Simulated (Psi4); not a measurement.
# M06-HF/def2-TZVPP (density fitting, core potential) run of SiH4Te (SMILES [SiH3][TeH])

What is the vertical singlet–triplet gap of SiH4Te at M06-HF/def2-TZVPP (density fitting, core potential)? 

The calculation is run with Psi4 1.11.

2 further runs of the same task are left out: 1 that didn't finish, 1 set aside as unsound or not needed.

### Step 1. The system as given

SiH4Te has 6 atoms, charge 0, and is taken as a singlet. SMILES: `[SiH3][TeH]`. The shape is that of a PBE0-D4/def2-TZVP optimisation.

Bond lengths: Si1–Te2 2.494 Å, Si1–H3 1.484 Å, Si1–H4 1.484 Å, Si1–H5 1.484 Å, Te2–H6 1.658 Å. Angles: Si1–Te2–H6 91.7°, Te2–Si1–H3 111.4°, Te2–Si1–H4 104.9°, Te2–Si1–H5 111.4°, H3–Si1–H4 109.9°, H3–Si1–H5 109.3°, H4–Si1–H5 109.9°.

### Step 2. Energy and one-electron properties at M06-HF/def2-TZVPP (density fitting, core potential)

Input file calc.dat:

```
memory 1600 MB

molecule {
  0 1
  Si    -0.296600    -0.269700    -0.519700
  Te    -0.105900     0.800200     1.725000
  H      0.381100    -1.589500    -0.550900
  H     -1.754100    -0.446400    -0.735900
  H      0.269400     0.597600    -1.582500
  H      1.548100     0.843900     1.617900
  symmetry c1
}

set globals {
  basis    def2-TZVPP
  scf_type disk_df
}

energy_value, wavefunction = energy('m06-hf', return_wfn=True)
oeprop(wavefunction, 'LOWDIN_CHARGES', 'QUADRUPOLE', 'WIBERG_LOWDIN_INDICES')
```

On the command line:

```sh
$ psi4 -n 1 calc.dat calc.out
```

calc.out:

```text
[...]
    !!!  WARNING: ECP capability is in beta. Please check occupations closely.  !!!
[...]
  Running in c1 symmetry.
[...]
  Nuclear repulsion =  109.024305306250696
[...]
  Multiplicity = 1
[...]
  Nalpha       = 21
  Nbeta        = 21
[...]
    Number of basis functions: 148
[...]
   @DF-RKS iter   1:  -559.49759704754115   -2.12897e+00   4.90962e-03 DIIS/ADIIS
[...]
   @DF-RKS iter   9:  -559.71539076734143   -1.00113e-07   6.43529e-07 DIIS
[...]
    Orbital Energies [Eh]
    ---------------------
    Doubly Occupied:
       1A    -68.066057     2A     -6.844337     3A     -5.806819
       4A     -4.884641     5A     -4.882004     6A     -4.877473
       7A     -4.141483     8A     -4.141243     9A     -4.141110
      10A     -1.886367    11A     -1.882191    12A     -1.876828
      13A     -1.874718    14A     -1.874615    15A     -0.840107
      16A     -0.701891    17A     -0.515268    18A     -0.503147
      19A     -0.469687    20A     -0.416648    21A     -0.354380
[...]
  @DF-RKS Final Energy:  -559.71539076734143
   => Energetics <=
    Nuclear Repulsion Energy =            109.0243053062506959
    One-Electron Energy =               -1088.5150881113206651
    Two-Electron Energy =                 421.2364540076053459
    DFT Exchange-Correlation Energy =      -1.4610619698767440
    Empirical Dispersion Energy =           0.0000000000000000
    VV10 Nonlocal Energy =                  0.0000000000000000
    Total Energy =                       -559.7153907673414324
[...]
 Multipole Moments:
 ------------------------------------------------------------------------------------
     Multipole            Electronic (a.u.)      Nuclear  (a.u.)        Total (a.u.)
 ------------------------------------------------------------------------------------
 L = 1.  Multiply by 2.5417464519 to convert [e a0] to [Debye]
 Dipole X            :          1.2961078           -1.2183312            0.0777765
 Dipole Y            :         18.6951564          -18.9298672           -0.2347108
 Dipole Z            :         39.4727878          -39.9793820           -0.5065941
 Magnitude           :                                                    0.5637162
 L = 2.  Multiply by 1.3450342976 to convert [e a0^2] to [Debye ang]
 Quadrupole XX       :        -52.2152121           22.3978511          -29.8173610
 Quadrupole XY       :        -10.7033729           11.0415251            0.3381521
[...]
```

Wall time 9.9 s (1 thread of Intel Xeon 6975P-C (Granite Rapids), shared host); peak memory 1.3 GiB.

Atomic charges (e):

```
atom  Löwdin
 Si1  +0.226
 Te2  +0.153
  H3  -0.094
  H4  -0.089
  H5  -0.094
  H6  -0.104
```

### Step 3. The triplet, same level

Input file job.in:

```
memory 1600 MB

molecule system {
  0 3
  Si    -0.296600    -0.269700    -0.519700
  Te    -0.105900     0.800200     1.725000
  H      0.381100    -1.589500    -0.550900
  H     -1.754100    -0.446400    -0.735900
  H      0.269400     0.597600    -1.582500
  H      1.548100     0.843900     1.617900
  units angstrom
  symmetry c1
}

set basis def2-TZVPP
set reference uks
set scf_type disk_df

result, w = energy("m06-hf", return_wfn=True)
oeprop(w, "LOWDIN_CHARGES", "QUADRUPOLE", "WIBERG_LOWDIN_INDICES", title="M06-HF")
```

On the command line:

```sh
$ psi4 job.in job.out -n 1
```

job.out:

```text
[...]
    !!!  WARNING: ECP capability is in beta. Please check occupations closely.  !!!
[...]
  Running in c1 symmetry.
[...]
  Nuclear repulsion =  109.024305306250696
[...]
  Multiplicity = 3
[...]
  Nalpha       = 22
  Nbeta        = 20
[...]
    Number of basis functions: 148
[...]
   @DF-UKS iter   1:  -559.34184513735715   -1.97322e+00   4.73627e-03 ADIIS/DIIS
[...]
   @DF-UKS iter  15:  -559.56873421131866   -2.24205e-07   8.56819e-07 DIIS
[...]
   @S^2 Observed:                2.018223299E+00
[...]
    Orbital Energies [Eh]
    ---------------------
    Alpha Occupied:
       1A    -68.039502     2A     -6.894399     3A     -5.784799
       4A     -4.940565     5A     -4.928572     6A     -4.925990
       7A     -4.120099     8A     -4.116124     9A     -4.115796
      10A     -1.940989    11A     -1.936494    12A     -1.934144
      13A     -1.930830    14A     -1.922737    15A     -0.902290
      16A     -0.700273    17A     -0.536109    18A     -0.493404
      19A     -0.479255    20A     -0.458276    21A     -0.422314
      22A     -0.175404
    Alpha Virtual:
      23A      0.034407    24A      0.093477    25A      0.093580
[...]
  @DF-UKS Final Energy:  -559.56873421131866
   => Energetics <=
    Nuclear Repulsion Energy =            109.0243053062506959
    One-Electron Energy =               -1087.6163773428754666
    Two-Electron Energy =                 420.4836782884143531
    DFT Exchange-Correlation Energy =      -1.4603404631082473
    Empirical Dispersion Energy =           0.0000000000000000
    VV10 Nonlocal Energy =                  0.0000000000000000
    Total Energy =                       -559.5687342113186560
[...]
 Multipole Moments:
 ------------------------------------------------------------------------------------
     Multipole            Electronic (a.u.)      Nuclear  (a.u.)        Total (a.u.)
 ------------------------------------------------------------------------------------
 L = 1.  Multiply by 2.5417464519 to convert [e a0] to [Debye]
 Dipole X            :          1.1746943           -1.2183312           -0.0436369
 Dipole Y            :         18.9333866          -18.9298672            0.0035194
 Dipole Z            :         39.9935983          -39.9793820            0.0142163
 Magnitude           :                                                    0.0460291
 L = 2.  Multiply by 1.3450342976 to convert [e a0^2] to [Debye ang]
 Quadrupole XX       :        -55.4683237           22.3978511          -33.0704726
 Quadrupole XY       :        -11.0659552           11.0415251           -0.0244301
[...]
```

Wall time 23 s (1 thread of Intel Xeon 6975P-C (Granite Rapids), shared host); peak memory 1.3 GiB.

Atomic charges (e):

```
atom  Löwdin
 Si1  +0.147
 Te2  +0.366
  H3  -0.110
  H4  -0.097
  H5  -0.110
  H6  -0.197
```

### Step 4. What came out

Level: M06-HF/def2-TZVPP (density fitting, core potential).

| quantity | value |
| --- | --- |
| singlet: total energy | -559.71539 Eh |
| singlet: dipole moment | 1.43 D |
| singlet: HOMO energy | -9.64 eV |
| singlet: LUMO energy | 0.87 eV |
| singlet: HOMO–LUMO gap | 10.51 eV |
| triplet: total energy | -559.56873 Eh |
| triplet: dipole moment | 0.12 D |
| triplet: HOMO energy (highest over α and β) | -4.77 eV |
| triplet: LUMO energy (lowest over α and β) | -2.49 eV |
| triplet: ⟨S²⟩ | 2.018 |
| vertical energy of the triplet above the singlet | 3.991 eV |

**Reading.** At this shape the triplet lies 3.99 eV (385 kJ/mol) above the singlet.
